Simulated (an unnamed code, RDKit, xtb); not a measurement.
# C4H12BNO: ranking a sample of isomers, part 2 of 2

A sample of isomers of C4H12BNO is drawn. Aim: find which of them has the lowest free energy at 298.15 K, then its properties. The sample is small against all isomers, and the most stable one of this formula need not be in it.

xtb, the unnamed code and PySCF; isolated molecules.

## 6. After refinement

```csv
label,spin,r2SCAN-D4/def2-SVP (kcal/mol),"B3LYP/def2-SVP, relaxed (kcal/mol)",time
c127d,singlet,0.0,0.0,66 s
c794a,singlet,12.2,10.9,86 s
c281c,singlet,18.6,14.9,77 s
```

c127d: Some bond lengths: C2–C3 1.528 Å, C2–C4 1.526 Å, C1–B5 1.590 Å, B5–N6 1.412 Å, C2–O7 1.420 Å, B5–O7 1.377 Å, C1–H8 1.104 Å, C1–H9 1.102 Å, C1–H10 1.104 Å, N6–H11 1.013 Å, N6–H12 1.010 Å, C2–H13 1.106 Å, C3–H14 1.101 Å, C3–H15 1.102 Å, C3–H16 1.102 Å, C4–H17 1.102 Å. Some angles: C3–C2–C4 112.4°, C3–C2–O7 109.6°, C4–C2–O7 108.1°, C1–B5–N6 120.9°, C1–B5–O7 123.3°, N6–B5–O7 115.8°, C2–O7–B5 125.7°, C2–C3–H14 110.9°, C2–C3–H15 110.2°, C2–C3–H16 111.1°.

c794a: Some bond lengths: C1–C2 1.532 Å, C2–C3 1.533 Å, C2–C4 1.533 Å, B5–N6 1.404 Å, C4–O7 1.414 Å, B5–O7 1.366 Å, C1–H8 1.100 Å, C1–H9 1.104 Å, C1–H10 1.102 Å, C2–H11 1.106 Å, C3–H12 1.102 Å, C3–H13 1.104 Å, C3–H14 1.102 Å, C4–H15 1.106 Å, C4–H16 1.105 Å, B5–H17 1.214 Å. Some angles: C1–C2–C3 111.8°, C1–C2–C4 111.7°, C3–C2–C4 110.1°, C2–C4–O7 112.0°, N6–B5–O7 119.4°, C4–O7–B5 123.0°, C1–C2–H11 108.1°, C3–C2–H11 108.2°, C4–C2–H11 106.7°, C2–C1–H8 111.0°.

c281c: Some bond lengths: C1–C2 1.530 Å, C3–C4 1.522 Å, C2–N6 1.450 Å, B5–N6 1.405 Å, C3–O7 1.415 Å, B5–O7 1.367 Å, C1–H8 1.102 Å, C1–H9 1.102 Å, C1–H10 1.103 Å, C2–H11 1.107 Å, C2–H12 1.102 Å, N6–H13 1.017 Å, B5–H14 1.214 Å, C3–H15 1.105 Å, C3–H16 1.106 Å, C4–H17 1.102 Å. Some angles: C1–C2–N6 113.5°, C4–C3–O7 111.2°, C2–N6–B5 127.3°, N6–B5–O7 119.1°, C3–O7–B5 123.1°, C1–C2–H11 109.1°, C1–C2–H12 109.7°, N6–C2–H11 110.3°, N6–C2–H12 107.8°, C2–C1–H8 110.9°.

## 7. Are they minima? Harmonic frequencies

The lowest few in one piece go on as finalists. In this search the thermal terms come from GFN2-xTB at its own nearest minimum. The first, c127d:

File start.xyz:

```xyz
19
c127d
C     -0.718339    -1.028195     1.479970
C      0.830944     0.686975    -0.563935
C      1.012506     2.078783     0.040755
C      1.425134     0.579065    -1.965650
B      0.849722    -1.052086     1.216840
N      1.697830    -1.896107     1.966066
O      1.468369    -0.278232     0.260098
H     -1.072776    -0.016757     1.744174
H     -1.020551    -1.705425     2.294567
H     -1.281335    -1.328376     0.578592
H      2.698322    -1.927357     1.808860
H      1.366840    -2.521926     2.687046
H     -0.251306     0.468505    -0.625103
H      0.565034     2.131731     1.045611
H      2.084566     2.317113     0.132581
H      0.536704     2.848750    -0.587737
H      0.957001     1.303995    -2.650304
H      1.273833    -0.432548    -2.372584
H      2.509068     0.775607    -1.936615
```

The run is started by

```console
$ xtb start.xyz --gfn 2 --ohess tight
```

The program printed (excerpt; [...] marks lines left out):

```text
* xtb version 6.7.1
[...]
          :  # basis functions                  40          :
[...]
          :  # electrons                        42          :
[...]
          :  Hamiltonian                  GFN2-xTB          :
[...]
          :  net charge                          0          :
          :  unpaired electrons                  0          :
[...]
   *** convergence criteria satisfied after 11 iterations ***
[...]
   *** GEOMETRY OPTIMIZATION CONVERGED AFTER 17 ITERATIONS ***
[...]
   *** convergence criteria satisfied after 3 iterations ***
[...]
         ::                     SUMMARY                     ::
         :::::::::::::::::::::::::::::::::::::::::::::::::::::
         :: total energy             -22.972120281736 Eh    ::
         :: gradient norm              0.000089417069 Eh/a0 ::
         :: HOMO-LUMO gap              6.886430920071 eV    ::
         ::.................................................::
         :: SCC energy               -23.261031762759 Eh    ::
         :: -> isotropic ES            0.059041009737 Eh    ::
         :: -> anisotropic ES          0.008278229418 Eh    ::
         :: -> anisotropic XC          0.008116534118 Eh    ::
         :: -> dispersion             -0.010629757224 Eh    ::
         :: repulsion energy           0.288911481023 Eh    ::
         :: add. restraining           0.000000000000 Eh    ::
         :: total charge               0.000000000000 e     ::
         :::::::::::::::::::::::::::::::::::::::::::::::::::::
[...]
        21        2.0000           -0.3769022             -10.2560 (HOMO)
        22                         -0.1238307              -3.3696 (LUMO)
[...]
molecular dipole:
                 x           y           z       tot (Debye)
 q only:        0.108      -0.000       0.028
   full:       -0.002      -0.010       0.051       0.132
molecular quadrupole (traceless):
[...]
          | TOTAL ENERGY              -22.972120281737 Eh   |
          | TOTAL ENTHALPY            -22.797448633038 Eh   |
          | TOTAL FREE ENERGY         -22.842587892334 Eh   |
          | GRADIENT NORM               0.000089408529 Eh/α |
[...]
```

## 8. Zero-point energy and free-energy terms

As xtb prints them, at 298.15 K, with its own treatment of low modes:

```csv
label,SMILES,spin,lowest mode (cm⁻¹),zero-point (kcal/mol),G − E (kcal/mol)
c127d,CB(N)OC(C)C,singlet,41,102.8,81.3
c794a,CC(C)COBN,singlet,52,102.8,81.5
c281c,CCNBOCC,singlet,41,102.8,81.2
```

## 9. The final energy

Single points at CCSD(T)/def2-SVP + MP2/def2-TZVPP - MP2/def2-SVP on the refined geometries decide the order.

c127d, CCSD(T)/def2-SVP:

File input.yaml:

```yaml
crystal:
  periodic: [false, false, false]
  atoms:
    - {symbol: C, position_ang: [-0.718339, -1.028195, 1.479970]}
    - {symbol: C, position_ang: [0.830944, 0.686975, -0.563935]}
    - {symbol: C, position_ang: [1.012506, 2.078783, 0.040755]}
    - {symbol: C, position_ang: [1.425134, 0.579065, -1.965650]}
    - {symbol: B, position_ang: [0.849722, -1.052086, 1.216840]}
    - {symbol: N, position_ang: [1.697830, -1.896107, 1.966066]}
    - {symbol: O, position_ang: [1.468369, -0.278232, 0.260098]}
    - {symbol: H, position_ang: [-1.072776, -0.016757, 1.744174]}
    - {symbol: H, position_ang: [-1.020551, -1.705425, 2.294567]}
    - {symbol: H, position_ang: [-1.281335, -1.328376, 0.578592]}
    - {symbol: H, position_ang: [2.698322, -1.927357, 1.808860]}
    - {symbol: H, position_ang: [1.366840, -2.521926, 2.687046]}
    - {symbol: H, position_ang: [-0.251306, 0.468505, -0.625103]}
    - {symbol: H, position_ang: [0.565034, 2.131731, 1.045611]}
    - {symbol: H, position_ang: [2.084566, 2.317113, 0.132581]}
    - {symbol: H, position_ang: [0.536704, 2.848750, -0.587737]}
    - {symbol: H, position_ang: [0.957001, 1.303995, -2.650304]}
    - {symbol: H, position_ang: [1.273833, -0.432548, -2.372584]}
    - {symbol: H, position_ang: [2.509068, 0.775607, -1.936615]}
basis:
  gaussian:
    orbitals: def2-SVP
correlation:
  method: ccsd_t
  frozen_orbitals: {O: 1, B: 1, C: 1, H: 0, "N": 1}
```

The run is started by

```console
$ dft run input.yaml --threads 4 --pin off --max-ram 7830MiB --events-out events.jsonl --progress --plain --runs-dir runs
```

The program printed (excerpt; [...] marks lines left out):

```text
Warning: RAYON_NUM_THREADS=4 ignored (pool sized by the plan → 4); use --threads N
Functional definition: HF
  name "HF"
[...]
1625 factors; integrals over basis functions are off by at most 1.3e-3 eV
[...]
mean field -8499.18353811 eV, -312.3392340721 hartree, gradient 1.0e-6 eV, S^2 0.000000; 0 other end points of the search recorded, 0 dependent functions left out
7 core orbitals not correlated: weight in the atoms' cores, before any rotation towards them, 1.000 or more for the frozen orbitals, at most 0.000 for the correlated occupied ones
reference -8499.18353811 eV, -312.3392340721 hartree; 21, 21 occupied and 130, 130 virtual orbitals, 1625 factors
second order -27.61301536 eV of doubles, -0.00000000 eV of singles
cycle   1  -28.87990644 eV  change    -1.3e0 eV  update   1.1e-1
[...]
cycle   9  -29.73045710 eV  change    5.3e-6 eV  update   1.4e-5
perturbative correction -0.84930122 eV, -0.0312112442 hartree
Total energy: -8529.76329643 eV, -313.4630194626 hartree
```

It took 84 s on 4 threads of Arm Neoverse N1, shared host; peak memory 1.7 GiB.

## 10. c127d at MP2/def2-TZVPP

input.yaml: that of step 9 with these lines changed.

```diff
@@ -8,3 +8,3 @@
     - {symbol: B, position_ang: [0.849722, -1.052086, 1.216840]}
-    - {symbol: N, position_ang: [1.697830, -1.896107, 1.966066]}
+    - {symbol: "N", position_ang: [1.697830, -1.896107, 1.966066]}
     - {symbol: O, position_ang: [1.468369, -0.278232, 0.260098]}
@@ -23,6 +23,3 @@
 basis:
-  gaussian:
-    orbitals: def2-SVP
-correlation:
-  method: ccsd_t
-  frozen_orbitals: {O: 1, B: 1, C: 1, H: 0, "N": 1}
+  gaussian: {orbitals: def2-TZVPP}
+correlation: {method: mp2, frozen_orbitals: {O: 1, B: 1, C: 1, H: 0, "N": 1}}
```

The run is started by

```console
$ dft run input.yaml --threads 4 --pin off --max-ram 7830MiB --events-out events.jsonl --progress --plain --runs-dir runs
```

The program printed:

```text
Warning: RAYON_NUM_THREADS=4 ignored (pool sized by the plan → 4); use --threads N
[... 2 set-up lines as earlier in the session ...]
  exchange = exact_x
  correlation = 0
2260 factors; integrals over basis functions are off by at most 1.0e-3 eV
mean field evaluation 1: about -8501.7318 eV, gradient 5.3e1 eV
mean field evaluation 2: about -8502.0184 eV, gradient 5.3e1 eV
mean field evaluation 4: about -8508.6882 eV, gradient 5.4e0 eV
mean field evaluation 8: about -8508.7797 eV, gradient 3.3e-1 eV
mean field -8508.77996881 eV, -312.6918963955 hartree, gradient 2.0e-6 eV, S^2 0.000000; 0 other end points of the search recorded, 0 dependent functions left out
7 core orbitals not correlated: weight in the atoms' cores, before any rotation towards them, 1.000 or more for the frozen orbitals, at most 0.000 for the correlated occupied ones
reference -8508.77996881 eV, -312.6918963955 hartree; 21, 21 occupied and 357, 357 virtual orbitals, 2260 factors
second order -34.10176681 eV of doubles, -0.00000000 eV of singles
Total energy: -8542.88173562 eV, -313.9451132108 hartree
```

Run time: 17 s. Hardware: 4 threads of Arm Neoverse N1, shared host; peak memory 1.5 GiB.

## 11. c794a at CCSD(T)/def2-SVP

File input.yaml:

```yaml
crystal:
  periodic: [false, false, false]
  atoms:
    - {symbol: C, position_ang: [-2.474295, -3.307156, 0.019402]}
    - {symbol: C, position_ang: [-1.888137, -2.017279, 0.602645]}
    - {symbol: C, position_ang: [-0.918337, -2.301957, 1.755055]}
    - {symbol: C, position_ang: [-1.194630, -1.173888, -0.473400]}
    - {symbol: B, position_ang: [-2.470766, 0.445141, -1.785199]}
    - {symbol: N, position_ang: [-3.357443, 0.691947, -2.845520]}
    - {symbol: O, position_ang: [-2.072643, -0.836559, -1.528582]}
    - {symbol: H, position_ang: [-3.156958, -3.088376, -0.814682]}
    - {symbol: H, position_ang: [-1.673922, -3.964133, -0.364030]}
    - {symbol: H, position_ang: [-3.032326, -3.871891, 0.783731]}
    - {symbol: H, position_ang: [-2.722904, -1.406337, 0.995236]}
    - {symbol: H, position_ang: [-1.411478, -2.877878, 2.554151]}
    - {symbol: H, position_ang: [-0.052305, -2.892749, 1.409347]}
    - {symbol: H, position_ang: [-0.531048, -1.372195, 2.203393]}
    - {symbol: H, position_ang: [-0.351105, -1.748170, -0.901120]}
    - {symbol: H, position_ang: [-0.774428, -0.258342, -0.018076]}
    - {symbol: H, position_ang: [-2.067353, 1.371037, -1.112055]}
    - {symbol: H, position_ang: [-3.720628, -0.046081, -3.437850]}
    - {symbol: H, position_ang: [-3.681408, 1.619258, -3.083111]}
basis:
  gaussian: {orbitals: def2-SVP}
correlation: {method: ccsd_t, frozen_orbitals: {O: 1, B: 1, C: 1, H: 0, "N": 1}}
```

The run is started by

```console
$ dft run input.yaml --threads 4 --pin off --max-ram 7830MiB --events-out events.jsonl --progress --plain --runs-dir runs
```

The program printed (excerpt; [...] marks lines left out):

```text
Warning: RAYON_NUM_THREADS=4 ignored (pool sized by the plan → 4); use --threads N
[... 2 set-up lines as earlier in the session ...]
[...]
1623 factors; integrals over basis functions are off by at most 1.3e-3 eV
[...]
mean field -8498.70840298 eV, -312.3217731781 hartree, gradient 1.5e-6 eV, S^2 0.000000; 0 other end points of the search recorded, 0 dependent functions left out
7 core orbitals not correlated: weight in the atoms' cores, before any rotation towards them, 1.000 or more for the frozen orbitals, at most 0.000 for the correlated occupied ones
reference -8498.70840298 eV, -312.3217731781 hartree; 21, 21 occupied and 130, 130 virtual orbitals, 1623 factors
second order -27.63187007 eV of doubles, -0.00000000 eV of singles
cycle   1  -28.88575416 eV  change    -1.3e0 eV  update   1.1e-1
[...]
cycle   9  -29.75214307 eV  change    7.9e-6 eV  update   1.3e-5
perturbative correction -0.85289668 eV, -0.0313433749 hartree
Total energy: -8529.31344273 eV, -313.4464876441 hartree
```

It took 85 s on 4 threads of Arm Neoverse N1, shared host; peak memory 1.8 GiB.

## 12. Free energies and the winner

Energies in kcal/mol from c127d; G adds the thermal terms to the CCSD(T)/def2-SVP + MP2/def2-TZVPP - MP2/def2-SVP energy. The columns left of the relaxed level are at the tight-binding geometries.

```csv
label,SMILES,spin,GFN2-xTB,HF/STO-3G,r2SCAN-D4/def2-SVP,B3LYP/def2-SVP,HF/def2-SVP,MP2/def2-SVP,CCSD(T)/def2-SVP + MP2/def2-TZVPP - MP2/def2-SVP,G,share at equilibrium,T1
c127d,CB(N)OC(C)C,singlet,0.0,0.0,0.0,0.0,0.0,0.0,0.0,0.0,100.0 %,0.011
c794a,CC(C)COBN,singlet,-3.3,9.4,12.2,10.9,11.0,10.5,11.4,11.6,< 0.1 %,0.011
c281c,CCNBOCC,singlet,-2.8,9.9,18.6,14.9,15.6,18.1,19.5,19.4,< 0.1 %,0.011
```

Lowest found: c127d, `CB(N)OC(C)C`, a singlet. Some bond lengths: C2–C3 1.528 Å, C2–C4 1.526 Å, C1–B5 1.590 Å, B5–N6 1.412 Å, C2–O7 1.420 Å, B5–O7 1.377 Å, C1–H8 1.104 Å, C1–H9 1.102 Å, C1–H10 1.104 Å, N6–H11 1.013 Å, N6–H12 1.010 Å, C2–H13 1.106 Å, C3–H14 1.101 Å, C3–H15 1.102 Å, C3–H16 1.102 Å, C4–H17 1.102 Å. Some angles: C3–C2–C4 112.4°, C3–C2–O7 109.6°, C4–C2–O7 108.1°, C1–B5–N6 120.9°, C1–B5–O7 123.3°, N6–B5–O7 115.8°, C2–O7–B5 125.7°, C2–C3–H14 110.9°, C2–C3–H15 110.2°, C2–C3–H16 111.1°.

```xyz
19

C    -0.7183   -1.0282    1.4800
C     0.8309    0.6870   -0.5639
C     1.0125    2.0788    0.0408
C     1.4251    0.5791   -1.9656
B     0.8497   -1.0521    1.2168
N     1.6978   -1.8961    1.9661
O     1.4684   -0.2782    0.2601
H    -1.0728   -0.0168    1.7442
H    -1.0206   -1.7054    2.2946
H    -1.2813   -1.3284    0.5786
H     2.6983   -1.9274    1.8089
H     1.3668   -2.5219    2.6870
H    -0.2513    0.4685   -0.6251
H     0.5650    2.1317    1.0456
H     2.0846    2.3171    0.1326
H     0.5367    2.8487   -0.5877
H     0.9570    1.3040   -2.6503
H     1.2738   -0.4325   -2.3726
H     2.5091    0.7756   -1.9366
```

## 13. What came out

What follows sums up all 2 parts.

| quantity | value |
| --- | --- |
| lowest structure found | CB(N)OC(C)C, singlet |
| next finalist | CC(C)COBN, singlet, 11.6 kcal/mol higher in G |
| share at equilibrium, among the finalists | 100.0 % |
| funnel | 52 starts, 46 minima at GFN2-xTB, 10 screening runs, 3 relaxed, 3 ranked |

In words: The search ends on `CB(N)OC(C)C`. The margin of 11.6 kcal/mol over the next finalist is beyond the usual error of the last level; it says nothing of structures that weren't ranked. HF/STO-3G, r2SCAN-D4/def2-SVP, B3LYP/def2-SVP, HF/def2-SVP and MP2/def2-SVP already put its bonding pattern lowest among the structures in one piece; GFN2-xTB favours the singlet CC(C)COBN (c794b, not a finalist). 7 minima inside the window were never screened. The search is not exhaustive (a finite list of starts, one conformer a finalist), so a lower isomer can't be ruled out. Only 14 drawn patterns were tried, so whole families of isomers are missing, and the result ranks this sample alone. The lowest isomer need not be the one that is made and kept in a bottle, which depends on barriers.
